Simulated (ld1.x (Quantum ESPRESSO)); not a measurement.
# Changing the settings of a PAW potential for Ce

One potential is built and tested. Then one design choice at a time is changed, to learn what it costs or gains.

The numbers are computed with ld1.x (Quantum ESPRESSO) 7.5 (PBE, fully relativistic, spin-unpolarised reference atom).

6 further runs of the same task are left out: 3 that didn't finish, 3 set aside as unsound or not needed.

### Step 1. The design

The settings as typed:

* element: cerium (Ce, Z = 58)
* type: PAW
* frozen core: [Kr] 4d10
* valence charge: 12
* reference configuration: 4f1 5s2 5p6 5d1 6s1 6p1
* partial waves: 5s (bound): rcut 1.95, rcutus 2.20 bohr; 6s (bound): rcut 1.95, rcutus 2.20 bohr; 5p (bound): rcut 2.70, rcutus 3.15 bohr; 6p (bound): rcut 2.70, rcutus 3.15 bohr; 5d (bound): rcut 3.20, rcutus 4.45 bohr; 5d channel at 0.15 Ry: rcut 3.20, rcutus 4.45 bohr; 4f (bound): rcut 1.40, rcutus 1.95 bohr; 4f channel at 1.95 Ry: rcut 1.40, rcutus 1.95 bohr
* local potential: all-electron potential smoothed inside 1.65 bohr (lloc = -1)
* core correction: a·sin(br)/r model core inside 1.65 bohr
* augmentation charge: PSQ, inside the norm-conserving radii

The outer shells as boxes (Hund's rule for the drawing; the calculation is spin-unpolarised):

```
[Kr] core
4d [↑↓][↑↓][↑↓][↑↓][↑↓]
4f [↑ ][  ][  ][  ][  ][  ][  ]
5s [↑↓]
5p [↑↓][↑↓][↑↓]
5d [↑ ][  ][  ][  ][  ]
6s [↑ ]
6p [↑ ][  ][  ]
```

### Step 2. The first potential

Ce.in

```
 &input
   title='Ce', zed=58., rel=2, dft='PBE', iswitch=3,
   config='[Xe] 4f1 5d1 6s1 6p1', rel_dist='average',
   nld=7, rlderiv=4.85, eminld=-5.0, emaxld=5.0, deld=0.02
 /
 &inputp
   pseudotype=3, lpaw=.true., tm=.true., lloc=-1, rcloc=1.65,
   nlcc=.true., rcore=1.65,
   which_augfun='PSQ', rmatch_augfun_nc=.true.,
   file_pseudopw='Ce.UPF', file_wfcaegen='ae.wfc', file_wfcncgen='nc.wfc', file_beta='beta', file_chi='chi', file_wfcusgen='us.wfc'
 /
8
5S  1  0   2.00   0.00  1.95  2.20  0.0
6S  2  0   1.00   0.00  1.95  2.20  0.0
5P  2  1   6.00   0.00  2.70  3.15  0.0
6P  3  1   1.00   0.00  2.70  3.15  0.0
5D  3  2   1.00   0.00  3.20  4.45  0.0
5D  3  2   0.00   0.15  3.20  4.45  0.0
4F  4  3   1.00   0.00  1.40  1.95  0.0
4F  4  3   0.00   1.95  1.40  1.95  0.0
 &test
   configts(1)='4f1 5s2 5p6 5d1 6s1 6p1'
 /
```

Run with:

```sh
$ ld1.x < Ce.in > Ce.out
```

Output in Ce.out (without the banner and most projector matrices):

```text
     Program LD1 v.7.5
     --------------------------- All-electron run ----------------------------

     Ce
     dirac relativistic calculation

     atomic number is 58.00
     dft =PBE   lsd =0 sic =0 latt =0  beta=0.20 tr2=1.0E-14
     Exchange-correlation= PBE
                           (   1   4   3   4   0   0   0)
     mesh =1255 r(mesh) = 100.94310 a.u. xmin = -7.00 dx = 0.01250
     1 Ry =  13.60569312 eV, c = 137.03599908

     n l j   nl                  e(Ry)          e(Ha)          e(eV)
     Spin orbit split results
     1 0 0.5 1S 1( 2.00)     -2957.3763     -1478.6882    -40237.1548
     2 0 0.5 2S 1( 2.00)      -473.3867      -236.6934     -6440.7545
     2 1 0.5 2P 1( 2.00)      -446.9245      -223.4622     -6080.7172
     2 1 1.5 2P 1( 4.00)      -414.0997      -207.0498     -5634.1133
     3 0 0.5 3S 1( 2.00)      -102.0027       -51.0013     -1387.8173
     3 1 0.5 3P 1( 2.00)       -90.8029       -45.4015     -1235.4366
     3 1 1.5 3P 1( 4.00)       -84.3522       -42.1761     -1147.6701
     4 0 0.5 4S 1( 2.00)       -20.7070       -10.3535      -281.7333
     4 1 0.5 4P 1( 2.00)       -16.5479        -8.2740      -225.1462
     4 1 1.5 4P 1( 4.00)       -15.1626        -7.5813      -206.2978
     3 2 1.5 3D 1( 4.00)       -64.7827       -32.3914      -881.4138
     3 2 2.5 3D 1( 6.00)       -63.3976       -31.6988      -862.5687
     5 0 0.5 5S 1( 2.00)        -3.0626        -1.5313       -41.6682
     5 1 0.5 5P 1( 2.00)        -1.9290        -0.9645       -26.2458
     5 1 1.5 5P 1( 4.00)        -1.7268        -0.8634       -23.4939
     4 2 1.5 4D 1( 4.00)        -8.3374        -4.1687      -113.4359
     4 2 2.5 4D 1( 6.00)        -8.0947        -4.0473      -110.1336
     4 3 2.5 4F 1( 0.43)        -0.4916        -0.2458        -6.6885
     4 3 3.5 4F 1( 0.57)        -0.4672        -0.2336        -6.3559
     5 2 1.5 5D 1( 0.40)        -0.2997        -0.1499        -4.0778
     5 2 2.5 5D 1( 0.60)        -0.2839        -0.1420        -3.8631
     6 0 0.5 6S 1( 1.00)        -0.3207        -0.1604        -4.3638
     6 1 0.5 6P 1( 0.33)        -0.1471        -0.0735        -2.0008
     6 1 1.5 6P 1( 0.67)        -0.1327        -0.0663        -1.8051
     Averaged results
     1 0     1S 1( 2.00)     -2957.3763     -1478.6882    -40237.1548
     2 0     2S 1( 2.00)      -473.3867      -236.6934     -6440.7545
     2 1     2P 1( 6.00)      -425.0413      -212.5206     -5782.9813
     3 0     3S 1( 2.00)      -102.0027       -51.0013     -1387.8173
     3 1     3P 1( 6.00)       -86.5024       -43.2512     -1176.9256
     4 0     4S 1( 2.00)       -20.7070       -10.3535      -281.7333
     4 1     4P 1( 6.00)       -15.6244        -7.8122      -212.5806
     3 2     3D 1(10.00)       -63.9517       -31.9758      -870.1067
     5 0     5S 1( 2.00)        -3.0626        -1.5313       -41.6682
     5 1     5P 1( 6.00)        -1.7942        -0.8971       -24.4112
     4 2     4D 1(10.00)        -8.1918        -4.0959      -111.4545
     4 3     4F 1( 1.00)        -0.4776        -0.2388        -6.4985
     5 2     5D 1( 1.00)        -0.2902        -0.1451        -3.9490
     6 0     6S 1( 1.00)        -0.3207        -0.1604        -4.3638
     6 1     6P 1( 1.00)        -0.1375        -0.0687        -1.8703

     final scf error:  1.7E-15 reached in  26 iterations

     Etot =  -17730.195448 Ry,   -8865.097724 Ha, -241231.598277 eV

     Ekin =   19023.605786 Ry,    9511.802893 Ha,  258829.342412 eV
     Encl =  -43183.007628 Ry,  -21591.503814 Ha, -587534.749913 eV
     Eh   =    6849.236096 Ry,    3424.618048 Ha,   93188.604447 eV
     Exc  =    -420.029702 Ry,    -210.014851 Ha,   -5714.795224 eV

     normalization and overlap integrals

     s(1S/1S) =  1.000000  <r> =   0.0246  <r2> =    0.0008  r(max) =   0.0158
     s(2S/2S) =  1.000000  <r> =   0.1047  <r2> =    0.0130  r(max) =   0.0887
     s(2P/2P) =  1.000000  <r> =   0.0879  <r2> =    0.0095  r(max) =   0.0682
     s(2P/2P) =  1.000000  <r> =   0.0942  <r2> =    0.0108  r(max) =   0.0735
     s(3S/3S) =  1.000000  <r> =   0.2783  <r2> =    0.0886  r(max) =   0.2534
     s(3P/3P) =  1.000000  <r> =   0.2681  <r2> =    0.0835  r(max) =   0.2410
     s(3P/3P) =  1.000000  <r> =   0.2802  <r2> =    0.0911  r(max) =   0.2534
     s(4S/4S) =  1.000000  <r> =   0.6373  <r2> =    0.4583  r(max) =   0.5928
     s(4P/4P) =  1.000000  <r> =   0.6561  <r2> =    0.4896  r(max) =   0.6002
     s(4P/4P) =  1.000000  <r> =   0.6833  <r2> =    0.5308  r(max) =   0.6232
     s(3D/3D) =  1.000000  <r> =   0.2513  <r2> =    0.0746  r(max) =   0.2049
     s(3D/3D) =  1.000000  <r> =   0.2552  <r2> =    0.0767  r(max) =   0.2074
     s(5S/5S) =  1.000000  <r> =   1.5176  <r2> =    2.5865  r(max) =   1.3697
     s(5P/5P) =  1.000000  <r> =   1.7013  <r2> =    3.2768  r(max) =   1.4949
     s(5P/5P) =  1.000000  <r> =   1.7822  <r2> =    3.5979  r(max) =   1.5715
     s(4D/4D) =  1.000000  <r> =   0.7387  <r2> =    0.6330  r(max) =   0.6470
     s(4D/4D) =  1.000000  <r> =   0.7484  <r2> =    0.6495  r(max) =   0.6551
     s(4F/4F) =  1.000000  <r> =   1.0943  <r2> =    1.5856  r(max) =   0.7061
     s(4F/4F) =  1.000000  <r> =   1.1065  <r2> =    1.6250  r(max) =   0.7061
     s(5D/5D) =  1.000000  <r> =   2.8207  <r2> =    9.5523  r(max) =   2.1214
     s(5D/5D) =  1.000000  <r> =   2.8851  <r2> =   10.0069  r(max) =   2.1480
     s(6S/6S) =  1.000000  <r> =   4.2793  <r2> =   20.7006  r(max) =   3.6769
     s(6P/6P) =  1.000000  <r> =   5.5300  <r2> =   34.8581  r(max) =   4.6625
     s(6P/6P) =  1.000000  <r> =   5.7942  <r2> =   38.2540  r(max) =   4.9016

     ------------------------ End of All-electron run ------------------------

     --------------------- Generating PAW atomic setup --------------------

      Generating local potential from pseudized AE potential:
      Matching radius rcloc =   1.6500

      Local pseudo, rcloc= 1.632 Estimated cut-off energy=     9.27 Ry

      Computing core charge for nlcc:

       r > 1.65 : true rho core
       r < 1.65 : rho core = a sin(br)/r    a=   0.86  b=   1.72

      Integrated core pseudo-charge :   0.95

     Fully relativistic calculation: |psi|^2

     Wfc 5S LC norm =  0.99979010 SC norm =  0.00020990 missing  0.00000000
     Speed at rcutus      0.480 a.u.,  v/c =  0.003504,  (v/c)^2 = -0.00001227

     Wfc 6S LC norm =  0.99997310 SC norm =  0.00002616 missing  0.00000074
     Speed at rcutus      0.304 a.u.,  v/c =  0.002218,  (v/c)^2 =  0.00000492

     Wfc 5P LC norm =  0.99983244 SC norm =  0.00016756 missing  0.00000000
     Speed at rcutus      0.232 a.u.,  v/c =  0.001692,  (v/c)^2 = -0.00000286

     Wfc 5P LC norm =  0.99984631 SC norm =  0.00015369 missing  0.00000000
     Speed at rcutus      0.239 a.u.,  v/c =  0.001746,  (v/c)^2 = -0.00000305

     Wfc 6P LC norm =  0.99998474 SC norm =  0.00001517 missing  0.00000009
     Speed at rcutus      0.290 a.u.,  v/c =  0.002119,  (v/c)^2 =  0.00000449

     Wfc 6P LC norm =  0.99998608 SC norm =  0.00001235 missing  0.00000156
     Speed at rcutus      0.256 a.u.,  v/c =  0.001867,  (v/c)^2 =  0.00000349

     Wfc 5D LC norm =  0.99993521 SC norm =  0.00006478 missing  0.00000002
     Speed at rcutus      0.130 a.u.,  v/c =  0.000945,  (v/c)^2 =  0.00000089

     Wfc 5D LC norm =  0.99993791 SC norm =  0.00006161 missing  0.00000049
     Speed at rcutus      0.140 a.u.,  v/c =  0.001020,  (v/c)^2 =  0.00000104

     Wfc 4F LC norm =  0.99965735 SC norm =  0.00034265 missing  0.00000000
     Speed at rcutus      0.622 a.u.,  v/c =  0.004542,  (v/c)^2 =  0.00002063

     Wfc 4F LC norm =  0.99966248 SC norm =  0.00033751 missing  0.00000001
     Speed at rcutus      0.633 a.u.,  v/c =  0.004621,  (v/c)^2 =  0.00002136
      Wfc-us  5S rcutus= 2.202  Estimated cut-off energy=    11.11 Ry
      Wfc-us  6S rcutus= 2.202  Estimated cut-off energy=    21.64 Ry
      Wfc-us  5P rcutus= 3.125  Estimated cut-off energy=     9.03 Ry
      Wfc-us  5P rcutus= 3.125  Estimated cut-off energy=     8.95 Ry
      Wfc-us  6P rcutus= 3.125  Estimated cut-off energy=    16.91 Ry
      Wfc-us  6P rcutus= 3.125  Estimated cut-off energy=    16.73 Ry
      Wfc-us  5D rcutus= 4.435  Estimated cut-off energy=     6.04 Ry
      Wfc-us  5D rcutus= 4.435  Estimated cut-off energy=     6.03 Ry
      Wfc-us  5D rcutus= 4.435  Estimated cut-off energy=    10.88 Ry
      Wfc-us  5D rcutus= 4.435  Estimated cut-off energy=    10.82 Ry
      Wfc-us  4F rcutus= 1.944  Estimated cut-off energy=    42.38 Ry
      Wfc-us  4F rcutus= 1.944  Estimated cut-off energy=    42.35 Ry
      Wfc-us  4F rcutus= 1.944  Estimated cut-off energy=    37.68 Ry
      Wfc-us  4F rcutus= 1.944  Estimated cut-off energy=    37.62 Ry

     Required augmentation: PSQ   radius:    4.450000

     Q pseudized with Bessel functions
     Expected ecutrho=     298.6362 due to l1=  2   l2=  3

     Estimated PAW energy = -483.133067 Ryd

     The PAW screened D coefficients
    12.38905     4.63282     0.00000     0.00000     0.00000     0.00000
     0.00000     0.00000     0.00000     0.00000     0.00000     0.00000
     0.00000     0.00000
     4.63282     1.75652     0.00000     0.00000     0.00000     0.00000
     0.00000     0.00000     0.00000     0.00000     0.00000     0.00000
     0.00000     0.00000
     0.00000     0.00000    -0.07795     0.00000     1.63288     0.00000
     0.00000     0.00000     0.00000     0.00000     0.00000     0.00000
     0.00000     0.00000
     0.00000     0.00000     0.00000     0.34017     0.00000     1.50264
     0.00000     0.00000     0.00000     0.00000     0.00000     0.00000
     0.00000     0.00000
     0.00000     0.00000     1.63288     0.00000     1.78357     0.00000
     0.00000     0.00000     0.00000     0.00000     0.00000     0.00000
     0.00000     0.00000
     0.00000     0.00000     0.00000     1.50264     0.00000     1.38696
     0.00000     0.00000     0.00000     0.00000     0.00000     0.00000
     0.00000     0.00000
     0.00000     0.00000     0.00000     0.00000     0.00000     0.00000
    -0.18100     0.00000     0.20647     0.00000     0.00000     0.00000
     0.00000     0.00000
     0.00000     0.00000     0.00000     0.00000     0.00000     0.00000
     0.00000    -0.16150     0.00000     0.19221     0.00000     0.00000
     0.00000     0.00000
     0.00000     0.00000     0.00000     0.00000     0.00000     0.00000
     0.20647     0.00000     0.24853     0.00000     0.00000     0.00000
     0.00000     0.00000
     0.00000     0.00000     0.00000     0.00000     0.00000     0.00000
     0.00000     0.19221     0.00000     0.23110     0.00000     0.00000
     0.00000     0.00000
     0.00000     0.00000     0.00000     0.00000     0.00000     0.00000
     0.00000     0.00000     0.00000     0.00000    -1.11505     0.00000
     0.10434     0.00000
     0.00000     0.00000     0.00000     0.00000     0.00000     0.00000
     0.00000     0.00000     0.00000     0.00000     0.00000    -1.09622
     0.00000     0.10011
     0.00000     0.00000     0.00000     0.00000     0.00000     0.00000
     0.00000     0.00000     0.00000     0.00000     0.10434     0.00000
     0.47200     0.00000
     0.00000     0.00000     0.00000     0.00000     0.00000     0.00000
     0.00000     0.00000     0.00000     0.00000     0.00000     0.10011
     0.00000     0.47366

     The PAW descreened D coefficients (US)
     1.27933     0.15465     0.00000     0.00000     0.00000     0.00000
     0.00000     0.00000     0.00000     0.00000     0.00000     0.00000
     0.00000     0.00000
     0.15465     0.05338     0.00000     0.00000     0.00000     0.00000
     0.00000     0.00000     0.00000     0.00000     0.00000     0.00000
     0.00000     0.00000
     0.00000     0.00000     3.69494     0.00000    -0.02625     0.00000
     0.00000     0.00000     0.00000     0.00000     0.00000     0.00000
     0.00000     0.00000
     0.00000     0.00000     0.00000     2.97164     0.00000    -0.00479
     0.00000     0.00000     0.00000     0.00000     0.00000     0.00000
     0.00000     0.00000
     0.00000     0.00000    -0.02625     0.00000    -2.74157     0.00000
     0.00000     0.00000     0.00000     0.00000     0.00000     0.00000
     0.00000     0.00000
     0.00000     0.00000     0.00000    -0.00479     0.00000    -1.97501
     0.00000     0.00000     0.00000     0.00000     0.00000     0.00000
     0.00000     0.00000
     0.00000     0.00000     0.00000     0.00000     0.00000     0.00000
     1.58910     0.00000     1.78194     0.00000     0.00000     0.00000
     0.00000     0.00000
     0.00000     0.00000     0.00000     0.00000     0.00000     0.00000
     0.00000     1.44800     0.00000     1.67658     0.00000     0.00000
     0.00000     0.00000
     0.00000     0.00000     0.00000     0.00000     0.00000     0.00000
     1.78194     0.00000     1.73817     0.00000     0.00000     0.00000
     0.00000     0.00000
     0.00000     0.00000     0.00000     0.00000     0.00000     0.00000
     0.00000     1.67658     0.00000     1.43817     0.00000     0.00000
     0.00000     0.00000
     0.00000     0.00000     0.00000     0.00000     0.00000     0.00000
     0.00000     0.00000     0.00000     0.00000     9.57932     0.00000
     5.82919     0.00000
     0.00000     0.00000     0.00000     0.00000     0.00000     0.00000
     0.00000     0.00000     0.00000     0.00000     0.00000     9.44772
     0.00000     5.83067
     0.00000     0.00000     0.00000     0.00000     0.00000     0.00000
     0.00000     0.00000     0.00000     0.00000     5.82919     0.00000
     3.37068     0.00000
     0.00000     0.00000     0.00000     0.00000     0.00000     0.00000
     0.00000     0.00000     0.00000     0.00000     0.00000     5.83067
     0.00000     3.42342

     ------------------- End of pseudopotential generation -------------------

     [... the all-electron block is printed once more ...]


     Computing logarithmic derivative in   4.87113
     Computing logarithmic derivative in   4.87113
     Computing the partial wave expansion
     R is outside the sphere for l=    0 j= 0.50
     R is outside the sphere for l=    0 j= 0.50
     R is outside the sphere for l=    1 j= 0.50
     R is outside the sphere for l=    1 j= 0.50
     R is outside the sphere for l=    1 j= 1.50
     R is outside the sphere for l=    1 j= 1.50
     R is outside the sphere for l=    2 j= 1.50
     R is outside the sphere for l=    2 j= 1.50
     R is outside the sphere for l=    2 j= 2.50
     R is outside the sphere for l=    2 j= 2.50
     R is outside the sphere for l=    3 j= 2.50
     R is outside the sphere for l=    3 j= 2.50
     R is outside the sphere for l=    3 j= 3.50
     R is outside the sphere for l=    3 j= 3.50

     ---------------------- Testing the pseudopotential ----------------------

     Ce
     dirac relativistic calculation

     atomic number is 58.00   valence charge is 12.00
     dft = SLA  PW   PBX  PBC   lsd =0 sic =0 latt =0  beta=0.20 tr2=1.0E-14
     mesh =1255 r(mesh) = 100.94310 xmin = -7.00 dx = 0.01250

     n l  j  nl             e AE (Ry)       e PS (Ry)    De AE-PS (Ry)
     4 3 2.5 4F   1( 0.43)       -0.49160       -0.49159       -0.00001
     4 3 3.5 4F   1( 0.57)       -0.46715       -0.46715       -0.00000
     1 0 0.5 5S   1( 2.00)       -3.06256       -3.06255       -0.00000
     2 1 0.5 5P   1( 2.00)       -1.92903       -1.92903       -0.00000
     2 1 1.5 5P   1( 4.00)       -1.72677       -1.72677       -0.00000
     3 2 1.5 5D   1( 0.40)       -0.29972       -0.29972       -0.00000
     3 2 2.5 5D   1( 0.60)       -0.28394       -0.28394       -0.00000
     2 0 0.5 6S   1( 1.00)       -0.32073       -0.32073       -0.00000
     3 1 0.5 6P   1( 0.33)       -0.14705       -0.14705       -0.00000
     3 1 1.5 6P   1( 0.67)       -0.13268       -0.13268        0.00000

     eps = 9.9E-15  iter =  7

     Etot =  -17730.195448 Ry,   -8865.097724 Ha, -241231.598277 eV
     Etotps =  -483.133063 Ry,    -241.566531 Ha,   -6573.360188 eV

     Ekin =     140.388965 Ry,      70.194482 Ha,    1910.089171 eV
     Encl =    -265.515584 Ry,    -132.757792 Ha,   -3612.523551 eV
     Ehrt =      62.023276 Ry,      31.011638 Ha,     843.869665 eV
     Ecxc =    -420.029720 Ry,    -210.014860 Ha,   -5714.795473 eV
     (Ecc =      -0.640193 Ry,      -0.320097 Ha,      -8.710271 eV)

     ---------------------- End of pseudopotential test ----------------------
```

It took 2.6 s on 1 thread, shared host. (Generation and the later configuration tests together.)

### Step 3. Transferability test

Ce.test.in

```
 &input
   title='Ce', zed=58., rel=2, dft='PBE', iswitch=2,
   config='[Xe] 4f1 5d1 6s1 6p1', rel_dist='average'
 /
 &test
   file_pseudo='Ce.UPF', nconf=8,
   configts(1)='4f1 5s2 5p6 5d1 6s1 6p1',
   configts(2)='4f1 5s2 5p6 5d1 6s2 6p0',
   configts(3)='4f1 5s2 5p6 5d1 6s1 6p0',
   configts(4)='4f1 5s2 5p6 5d1 6s0 6p0',
   configts(5)='4f1 5s2 5p6 5d0 6s2 6p1',
   configts(6)='4f1 5s2 5p6 5d1.5 6s1.5 6p0',
   configts(7)='4f1 5s2 5p5 5d1 6s2 6p0',
   configts(8)='4f1 5s2 5p6 5d1 6s1.5 6p0'
 /
```

Run with:

```sh
$ ld1.x < Ce.test.in > Ce.test.out
```

Ce.test.out, the pseudopotential blocks:

```text
     ---------------------- Testing the pseudopotential ----------------------

     Ce
     dirac relativistic calculation

     atomic number is 58.00   valence charge is 12.00
     dft =SLA  PW   PBX  PBC   lsd =0 sic =0 latt =0  beta=0.20 tr2=1.0E-14
     mesh =1255 r(mesh) = 100.94310 xmin = -7.00 dx = 0.01250

     n l  j  nl             e AE (Ry)       e PS (Ry)    De AE-PS (Ry)
     4 3 2.5 4F   1( 0.43)       -0.49160       -0.49159       -0.00001
     4 3 3.5 4F   1( 0.57)       -0.46715       -0.46715       -0.00000
     1 0 0.5 5S   1( 2.00)       -3.06256       -3.06255       -0.00000
     2 1 0.5 5P   1( 2.00)       -1.92903       -1.92903       -0.00000
     2 1 1.5 5P   1( 4.00)       -1.72677       -1.72677       -0.00000
     3 2 1.5 5D   1( 0.40)       -0.29972       -0.29972       -0.00000
     3 2 2.5 5D   1( 0.60)       -0.28394       -0.28394       -0.00000
     2 0 0.5 6S   1( 1.00)       -0.32073       -0.32073       -0.00000
     3 1 0.5 6P   1( 0.33)       -0.14705       -0.14705       -0.00000
     3 1 1.5 6P   1( 0.67)       -0.13268       -0.13268        0.00000

     eps = 4.6E-15  iter =  8

     Etot =  -17730.195448 Ry,   -8865.097724 Ha, -241231.598277 eV
     Etotps =  -483.133062 Ry,    -241.566531 Ha,   -6573.360183 eV

     Ekin =     140.388944 Ry,      70.194472 Ha,    1910.088887 eV
     Encl =    -265.515562 Ry,    -132.757781 Ha,   -3612.523251 eV
     Ehrt =      62.023275 Ry,      31.011637 Ha,     843.869641 eV
     Ecxc =    -420.029719 Ry,    -210.014860 Ha,   -5714.795460 eV
     (Ecc =      -0.640193 Ry,      -0.320097 Ha,      -8.710271 eV)

     ---------------------- End of pseudopotential test ----------------------

     ---------------------- Testing the pseudopotential ----------------------

     Ce
     [...]
     n l  j  nl             e AE (Ry)       e PS (Ry)    De AE-PS (Ry)
     4 3 2.5 4F   1( 0.43)       -0.40917       -0.36977       -0.03940  !
     4 3 3.5 4F   1( 0.57)       -0.38478       -0.34565       -0.03913  !
     1 0 0.5 5S   1( 2.00)       -2.97949       -2.95076       -0.02873  !
     2 1 0.5 5P   1( 2.00)       -1.84683       -1.82211       -0.02471  !
     2 1 1.5 5P   1( 4.00)       -1.64509       -1.62178       -0.02332  !
     3 2 1.5 5D   1( 0.40)       -0.23364       -0.22020       -0.01344  !
     3 2 2.5 5D   1( 0.60)       -0.21881       -0.20499       -0.01382  !
     2 0 0.5 6S   1( 2.00)       -0.27520       -0.27128       -0.00392
     3 1 0.5 6P   1( 0.00)       -0.10846       -0.10702       -0.00144
     3 1 1.5 6P   1( 0.00)       -0.09523       -0.09426       -0.00097

     eps = 1.8E-15  iter = 25

     Etot =  -17730.374906 Ry,   -8865.187453 Ha, -241234.039929 eV
     Etotps =  -483.310834 Ry,    -241.655417 Ha,   -6575.778896 eV
     dEtot_ae =      -0.179458 Ry
     dEtot_ps =      -0.177772 Ry,   Delta E=      -0.001686 Ry

     [...]
     ---------------------- End of pseudopotential test ----------------------
```

6 tests gave no usable energy difference (4f1 5s2 5p6 5d1 6s1 6p0; 4f1 5s2 5p6 5d1 6s0 6p0; 4f1 5s2 5p6 5d0 6s2 6p1; 4f1 5s2 5p6 5d1.5 6s1.5 6p0; others); the test run stopped with "negative rho".

Energies count from the reference configuration 4f1 5s2 5p6 5d1 6s1 6p1; the error is all-electron less pseudo.

| valence configuration | charge | ΔE all-electron (eV) | error AE − PS (meV) |
| --- | --- | --- | --- |
| 4f1 5s2 5p6 5d1 6s2 6p0 | 0 | -2.442 | -23 |

(Part 1 of 3 ends here.)
